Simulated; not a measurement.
# KZnP: a K atom hops into a vacancy

One K atom is taken out of a 2×2×1 supercell of KZnP. How high is the barrier for its neighbour K17, 4.10 Å away, to move into the hole? The program relaxes both ends, then the band.

Method: DFT PBE, plane waves, PAW, scalar-relativistic, no spin polarisation.

**1. Starting point**

The cell holds 23 atoms (K7P8Zn8): a = 8.210 Å, b = 8.210 Å, c = 10.177 Å, α = 90.00°, β = 90.00°, γ = 60.00°.

The empty site lies at (-0.02, 7.12, 0.02) Å, and K17 starts at (2.04, 3.58, -0.01) Å. All atoms were shaken by about 0.02 Å to break the symmetry.

As a file:

```xyz
23
Lattice="4.1048 7.1097 0.0000 -4.1048 7.1097 0.0000 0.0000 0.0000 10.1767" Properties=species:S:1:pos:R:3 pbc="T T T"
P     0.0294    2.3732    2.5597
P     0.0124    4.7354    7.6392
Zn   -0.0272    2.3615    7.6689
Zn   -0.0140    4.7557    2.5004
K    -0.0319    0.0015   -0.0048
K    -0.0199   -0.0043    5.0838
P    -2.0853    5.9030    2.5725
P    -2.0377    8.3180    7.6199
Zn   -2.0293    5.9113    7.6322
Zn   -2.0532    8.3147    2.5586
K    -2.0674    3.5031    0.0183
K    -2.0365    3.5652    5.1058
P     2.0653    5.9095    2.5552
P     2.0502    8.3026    7.6542
Zn    2.0635    5.9533    7.6416
Zn    2.0406    8.2827    2.5602
K     2.0423    3.5774   -0.0147
K     2.0593    3.5734    5.0367
P     0.0123    9.4818    2.5439
P     0.0317   11.8538    7.6405
Zn    0.0065    9.5143    7.6710
Zn    0.0107   11.8379    2.5674
K     0.0052    7.0985    5.0761
```

**2. The band**

crystal.atoms is the first end and neb.final_atoms the second, which differs in K17 alone.

input.yaml

```yaml
crystal:
  lattice:
    - [4.10481, 7.109732, 0.0]
    - [-4.10481, 7.109732, 0.0]
    - [0.0, 0.0, 10.176717]
  atoms:
    - { symbol: P, position: [0.17047976, 0.16332286, 0.25152365] }
    - { symbol: P, position: [0.33452521, 0.33151567, 0.75065151] }
    - { symbol: Zn, position: [0.16276458, 0.16937901, 0.75357697] }
    - { symbol: Zn, position: [0.33274525, 0.33615406, 0.24569852] }
    - { symbol: K, position: [-0.00377658, 0.0039928, -0.00047265] }
    - { symbol: K, position: [-0.00272771, 0.00212794, 0.49955213] }
    - { symbol: P, position: [0.16113398, 0.66913993, 0.25278384] }
    - { symbol: P, position: [0.3367664, 0.83318236, 0.74876202] }
    - { symbol: Zn, position: [0.16853305, 0.6629041, 0.74996949] }
    - { symbol: Zn, position: [0.33464674, 0.83484035, 0.25141753] }
    - { symbol: K, position: [-0.00546818, 0.49818856, 0.00180181] }
    - { symbol: K, position: [0.00267128, 0.49878901, 0.50171362] }
    - { symbol: P, position: [0.66716624, 0.16401712, 0.25107827] }
    - { symbol: P, position: [0.83361996, 0.33416556, 0.75212727] }
    - { symbol: Zn, position: [0.67002059, 0.16732222, 0.75089434] }
    - { symbol: Zn, position: [0.83105445, 0.33393189, 0.25157172] }
    - { symbol: K, position: [0.50035079, 0.0028154, -0.00144438] }
    - { symbol: K, position: [0.50214658, 0.00046683, 0.49491897] }
    - { symbol: P, position: [0.66831175, 0.66532326, 0.24997179] }
    - { symbol: P, position: [0.83749877, 0.82977022, 0.75078217] }
    - { symbol: Zn, position: [0.66990062, 0.66830528, 0.75377586] }
    - { symbol: Zn, position: [0.8338099, 0.83121302, 0.25228511] }
    - { symbol: K, position: [0.499844, 0.49857881, 0.49879639] }
kpoints:
  mp_grid: { grid: [2, 2, 2] }
magnetization:
  spin_polarized: false
scf:
  occupations: { method: gaussian, width: 0.1 }
hamiltonian:
  pseudopotentials: { kind: paw }
  xc: pbe
basis:
  ecutwfc: 420
neb:
  images: 3
  relax_end_points: true
  climbing: true
  f_tol: 0.1
  max_iterations: 40
  order_check: false
  final_atoms:
    - { symbol: P, position: [0.17047976, 0.16332286, 0.25152365] }
    - { symbol: P, position: [0.33452521, 0.33151567, 0.75065151] }
    - { symbol: Zn, position: [0.16276458, 0.16937901, 0.75357697] }
    - { symbol: Zn, position: [0.33274525, 0.33615406, 0.24569852] }
    - { symbol: K, position: [-0.00377658, 0.0039928, -0.00047265] }
    - { symbol: K, position: [-0.00272771, 0.00212794, 0.49955213] }
    - { symbol: P, position: [0.16113398, 0.66913993, 0.25278384] }
    - { symbol: P, position: [0.3367664, 0.83318236, 0.74876202] }
    - { symbol: Zn, position: [0.16853305, 0.6629041, 0.74996949] }
    - { symbol: Zn, position: [0.33464674, 0.83484035, 0.25141753] }
    - { symbol: K, position: [-0.00546818, 0.49818856, 0.00180181] }
    - { symbol: K, position: [0.00267128, 0.49878901, 0.50171362] }
    - { symbol: P, position: [0.66716624, 0.16401712, 0.25107827] }
    - { symbol: P, position: [0.83361996, 0.33416556, 0.75212727] }
    - { symbol: Zn, position: [0.67002059, 0.16732222, 0.75089434] }
    - { symbol: Zn, position: [0.83105445, 0.33393189, 0.25157172] }
    - { symbol: K, position: [0.49784682, 0.50327163, 0.00203697] }
    - { symbol: K, position: [0.50214658, 0.00046683, 0.49491897] }
    - { symbol: P, position: [0.66831175, 0.66532326, 0.24997179] }
    - { symbol: P, position: [0.83749877, 0.82977022, 0.75078217] }
    - { symbol: Zn, position: [0.66990062, 0.66830528, 0.75377586] }
    - { symbol: Zn, position: [0.8338099, 0.83121302, 0.25228511] }
    - { symbol: K, position: [0.499844, 0.49857881, 0.49879639] }
```

Launch:

```sh
dft run input.yaml --threads 4 --pin off --max-ram 8192MiB --backend cpu --events-out ev --progress --plain --runs-dir out
```

Standard output, shortened:

```text
Warning: neb: disabling space-group detection — the band's intermediate images generally break the endpoint symmetry, so no spatial operation reduces the k-mesh or symmetrises the density, except that a semilocal band can use its path's symmetry ahead of convergence; time reversal is [...]
Warning: RAYON_NUM_THREADS=4 ignored (pool sized by the plan → 4); use --threads N
[...]
Pseudopotentials: kind: paw
Pseudopotential: P, paw, valence charge 5, recommended cutoff 420 eV (normal), P.paw
Pseudopotential: Zn, paw, valence charge 12, recommended cutoff 420 eV (normal), Zn.paw
Pseudopotential: K, paw, valence charge 9, recommended cutoff 420 eV (normal), K.paw
Functional definition: PBE
[...]
parallel-image band execution: 2 concurrent image workers
NEB image 0
Crystal: 23 atoms, lattice volume = 593.997 Å³
Basis set: ecut = 420 eV, 11645 PW (Γ), exchange–correlation on 120×120×144 points (8 copies of the dense FFT grid, shifted against one another)
Bands: 123, of which v1, the nominal top of the filled ones, is band 100 counted from 1 (99 counted from 0)
Symmetry: 1 space group operations
k-points: 8
[...]
SCF iter   1: F=—  HF=-43371.296761 eV  |F-HF|=—  |Δ(HF+E_count)|=         —  Δρ=2.28e-3  dr2=6.01e-2  ethr=1.77e-3  ⟨swp⟩=12.4  Hψ=5581  notcnv=0
[...]
NSCF: frozen V_eff on 8 k-points
NEB image 4
[...]
NSCF: frozen V_eff on 8 k-points
NEB end point (image 0): max|allowed force component| = 3.825e-1 eV/Å (the criterion of neb.relax_end_points is 2.000e-2)
NEB end point (image 4): max|allowed force component| = 4.368e-1 eV/Å (the criterion of neb.relax_end_points is 2.000e-2)
NEB image 0, for its relaxation
[...]
SCF iter   2: F=-43371.275991 eV  HF=-43371.275991 eV  |F-HF|=1.18e-7  |Δ(HF+E_count)|=   1.51e-5  Δρ=4.06e-6  dr2=8.19e-8  ethr=3.46e-11  ⟨swp⟩=4.1  Hψ=3156  notcnv=0
[...]
NEB image 0, for its relaxation
[...]
```

**3. More of the same log**

Output, continued, shortened:

```text
SCF iter   1: F=—  HF=-43371.372480 eV  |F-HF|=—  |Δ(HF+E_count)|=         —  Δρ=1.54e-3  dr2=3.42e-2  ethr=1.65e-5  ⟨swp⟩=2.0  Hψ=3721  notcnv=0  defer=70
[...]
NEB image 0, for its relaxation
[...]
NEB image 0, for its relaxation
[...]
NEB image 0
[...]
NSCF: frozen V_eff on 8 k-points
NEB end point (image 0): relaxed in 27 SCF iterations, 0.129472 eV lower, largest move of an atom 0.117 Å; not tested for a saddle point
NEB image 4, for its relaxation
[...]
NEB image 4, for its relaxation
[...]
NEB image 4, for its relaxation
[...]
NEB image 4, for its relaxation
[...]
NEB image 4
[...]
SCF iter   2: F=-43371.405426 eV  HF=-43371.405426 eV  |F-HF|=3.61e-8  |Δ(HF+E_count)|=   2.03e-5  Δρ=2.15e-6  dr2=2.77e-8  ethr=2.47e-11  ⟨swp⟩=4.0  Hψ=3077  notcnv=0
[...]
NSCF: frozen V_eff on 8 k-points
NEB end point (image 4): relaxed in 27 SCF iterations, 0.141410 eV lower, largest move of an atom 0.131 Å; not tested for a saddle point
NEB image 1
```

**4. The log goes on**

Output, continued, shortened:

```text
SCF iter   1: F=—  HF=-43370.864449 eV  |F-HF|=—  |Δ(HF+E_count)|=         —  Δρ=2.23e-3  dr2=6.13e-2  ethr=1.77e-3  ⟨swp⟩=12.2  Hψ=5864  notcnv=0  defer=1
[...]
NEB image 2
[...]
NEB image 3
[...]
SCF iter  10: F=-43370.848328 eV  HF=-43370.848328 eV  |F-HF|=1.43e-8  |Δ(HF+E_count)|=   1.82e-8  Δρ=1.83e-6  dr2=2.36e-8  ethr=5.03e-11  ⟨swp⟩=4.5  Hψ=3051  notcnv=0
[...]
NEB iter   1: max|band force component| = 9.901e-1 eV/Å  barrier→ = 1.2397 eV  barrier← = 1.2397 eV  Δτ_max = 0.2000 Å  (54 SCF iters)
[...]
NEB iter   4: max|band force component| = 1.105e-1 eV/Å  barrier→ = 0.6770 eV  barrier← = 0.6770 eV  CI = image 2  Δτ_max = 0.0504 Å  (9 SCF iters)
[...]
NEB iter   5: max|band force component| = 2.930e-2 eV/Å  barrier→ = 0.6740 eV  barrier← = 0.6740 eV  CI = image 2  Δτ_max = 0.0000 Å  (24 SCF iters)
SCF converged after 8 iterations
Free energy (F): -43370.731433 eV
[...]
    - { symbol: P, position: [0.6670958402815423, 0.16653733559077294, 0.288145723607203] }
    - { symbol: P, position: [0.832842450695918, 0.3342871871713045, 0.7585990746082998] }
    - { symbol: Zn, position: [0.6721604013003186, 0.16401541822889099, 0.7312127291073622] }
    - { symbol: Zn, position: [0.832983060950479, 0.33105319863604643, 0.2548524568555711] }
    - { symbol: K, position: [0.5002115501990969, 0.24998382782590395, 0.0005834113538399554] }
    - { symbol: K, position: [0.5002076088608541, -0.010584045044673918, 0.5005852635368712] }
    - { symbol: P, position: [0.6719037740724756, 0.6641320003051909, 0.26422136317497247] }
    - { symbol: P, position: [0.832841260785291, 0.833044781804397, 0.7585953539595618] }
    - { symbol: Zn, position: [0.6546693891424173, 0.6727645962063769, 0.7611616183445493] }
    - { symbol: Zn, position: [0.8329810808293915, 0.8361493505196126, 0.2548542095983033] }
    - { symbol: K, position: [0.5002075847082316, 0.5105502876635452, 0.5005849099652181] }
```

It took 3.9 min on 4 threads of Intel Xeon Platinum 8375C at 2.90GHz (Ice Lake), shared host; peak memory 2.9 GiB.

**5. Images and barrier**

The 3 inner images lie between the fixed ends 0 and 4. Energy is taken from image 0, and the path length is the program's own coordinate along the band.

| image | path (Å) | energy (eV) | K17 x y z (Å) | band force (eV/Å) |
| --- | --- | --- | --- | --- |
| 0 | 0.000 | 0.0000 | 2.05 3.56 0.01 | - |
| 1 | 1.086 | 0.3352 | 1.56 4.40 0.01 | 0.029 |
| 2* | 2.173 | 0.6740 | 1.03 5.33 0.01 | 0.027 |
| 3 | 3.259 | 0.3352 | 0.49 6.26 0.01 | 0.029 |
| 4 | 4.345 | 0.0000 | 0.00 7.11 0.01 | - |

The star marks the climbing image.

image, energy (eV) and a bar:
```
        0      0.000 
        1      0.335 ###############
        2      0.674 ##############################
        3      0.335 ###############
        4      0.000
```

The top of the band by iteration:

| iteration | highest image above image 0 (eV) | largest band force (eV/Å) |
| --- | --- | --- |
| 1 | 1.2397 | 0.990 |
| 2 | 0.7691 | 0.198 |
| 3 | 0.6908 | 0.094 |
| 4 | 0.6770 | 0.111 |
| 5 | 0.6740 | 0.029 |

The band as a trajectory file:

```xyz
23
Lattice="4.105 7.110 0.000 -4.105 7.110 0.000 0.000 0.000 10.177" Properties=species:S:1:pos:R:3 pbc="T T T" image=0 dE=0.0000
P     0.001    2.372    2.446
P     0.001    4.730    7.556
Zn    0.001    2.371    7.589
Zn    0.001    4.776    2.495
K     0.002    0.002    0.005
K     0.001    0.002    5.093
P    -2.060    5.921    2.631
P    -2.061    8.302    7.555
Zn   -2.022    5.943    7.692
Zn   -2.022    8.280    2.495
K    -2.051    3.556    0.005
K    -2.051    3.556    5.093
P     2.064    5.921    2.631
P     2.063    8.301    7.557
Zn    2.024    5.943    7.692
Zn    2.025    8.280    2.495
K     2.053    3.557    0.005
K     2.054    3.556    5.094
P     0.001    9.493    2.632
P     0.001   11.851    7.741
Zn    0.001    9.448    7.692
Zn    0.002   11.852    2.598
K     0.001    7.111    5.094
23
Lattice="4.105 7.110 0.000 -4.105 7.110 0.000 0.000 0.000 10.177" Properties=species:S:1:pos:R:3 pbc="T T T" image=1 dE=0.3352
P     0.012    2.384    2.452
P    -0.004    4.741    7.345
Zn   -0.004    2.378    7.578
Zn   -0.030    4.766    2.659
K     0.167    0.090   -0.024
K     0.057    0.025    5.074
P    -2.065    5.940    2.544
P    -2.082    8.284    7.533
Zn   -2.033    5.912    7.636
Zn   -1.984    8.322    2.450
K    -2.211    3.456    0.035
K    -2.099    3.519    5.113
P     2.056    5.931    2.842
P     2.049    8.315    7.644
Zn    2.048    5.965    7.529
Zn    2.057    8.274    2.552
K     1.565    4.403    0.006
K     2.086    3.500    5.094
P     0.027    9.502    2.655
P    -0.015   11.848    7.736
Zn   -0.055    9.436    7.738
Zn   -0.002   11.858    2.610
K    -0.028    7.161    5.094
23
Lattice="4.105 7.110 0.000 -4.105 7.110 0.000 0.000 0.000 10.177" Properties=species:S:1:pos:R:3 pbc="T T T" image=2 dE=0.6740
P     0.008    2.369    2.469
P     0.000    4.740    7.256
Zn   -0.006    2.391    7.595
Zn   -0.032    4.722    2.747
K     0.225    0.130   -0.045
K     0.082    0.048    5.063
P    -2.050    5.933    2.469
P    -2.082    8.278    7.500
Zn   -2.038    5.910    7.595
Zn   -1.976    8.339    2.443
K    -2.275    3.427    0.057
K    -2.133    3.509    5.126
P     2.055    5.927    2.932
P     2.046    8.298    7.720
Zn    2.086    5.945    7.441
Zn    2.060    8.276    2.594
K     1.027    5.334    0.006
K     2.097    3.481    5.094
P     0.032    9.499    2.689
P    -0.001   11.844    7.720
Zn   -0.074    9.438    7.746
Zn   -0.013   11.867    2.594
K    -0.042    7.186    5.094
23
Lattice="4.105 7.110 0.000 -4.105 7.110 0.000 0.000 0.000 10.177" Properties=species:S:1:pos:R:3 pbc="T T T" image=3 dE=0.3352
P     0.005    2.352    2.545
P    -0.002    4.736    7.346
Zn   -0.002    2.394    7.636
Zn    0.006    4.702    2.660
K     0.160    0.101   -0.023
K     0.049    0.038    5.075
P    -2.035    5.929    2.453
P    -2.077    8.275    7.534
Zn   -2.049    5.919    7.579
Zn   -1.995    8.342    2.450
K    -2.218    3.468    0.035
K    -2.108    3.533    5.114
P     2.059    5.926    2.843
P     2.042    8.283    7.737
Zn    2.084    5.902    7.530
Zn    2.058    8.290    2.611
K     0.490    6.264    0.006
K     2.082    3.506    5.095
P     0.032    9.493    2.656
P     0.015   11.838    7.645
Zn   -0.067    9.455    7.739
Zn   -0.017   11.865    2.553
K    -0.032    7.167    5.095
23
Lattice="4.105 7.110 0.000 -4.105 7.110 0.000 0.000 0.000 10.177" Properties=species:S:1:pos:R:3 pbc="T T T" image=4 dE=0.0000
P    -0.009    2.366    2.633
P    -0.009    4.746    7.557
Zn    0.029    2.387    7.692
Zn    0.029    4.725    2.499
K     0.001    0.001    0.007
K     0.001    0.001    5.095
P    -2.052    5.926    2.448
P    -2.052    8.284    7.559
Zn   -2.052    5.926    7.589
Zn   -2.052    8.330    2.498
K    -2.051    3.556    0.007
K    -2.052    3.556    5.095
P     2.053    5.937    2.633
P     2.053    8.295    7.742
Zn    2.053    5.892    7.692
Zn    2.053    8.296    2.601
K     0.001    7.111    0.007
K     2.053    3.556    5.095
P     0.010    9.475    2.631
P     0.010   11.856    7.558
Zn   -0.029    9.498    7.692
Zn   -0.029   11.834    2.498
K     0.001    7.111    5.095
```

**6. Results**

| quantity | value |
| --- | --- |
| relaxation of the ends | 0.129 eV lower, moves up to 0.12 Å; 0.141 eV lower, moves up to 0.13 Å |
| barrier forwards | 0.67 eV |
| barrier backwards | 0.67 eV |
| second end relative to first | 0.000 eV |
| highest image | 2 of 0 to 4, climbing |
| band iterations | 5 |

What this shows: The top lies 0.67 eV above the first end, or 26 kT at room temperature, which at an assumed attempt frequency of 10^13 s⁻¹ means a rate near 10^2 s⁻¹. Both ends agree in energy to 1 meV. The input switches the test of curvatures off, so the top was not shown to be a first-order saddle. The cell of 23 atoms is small, so the barrier is not converged with size.
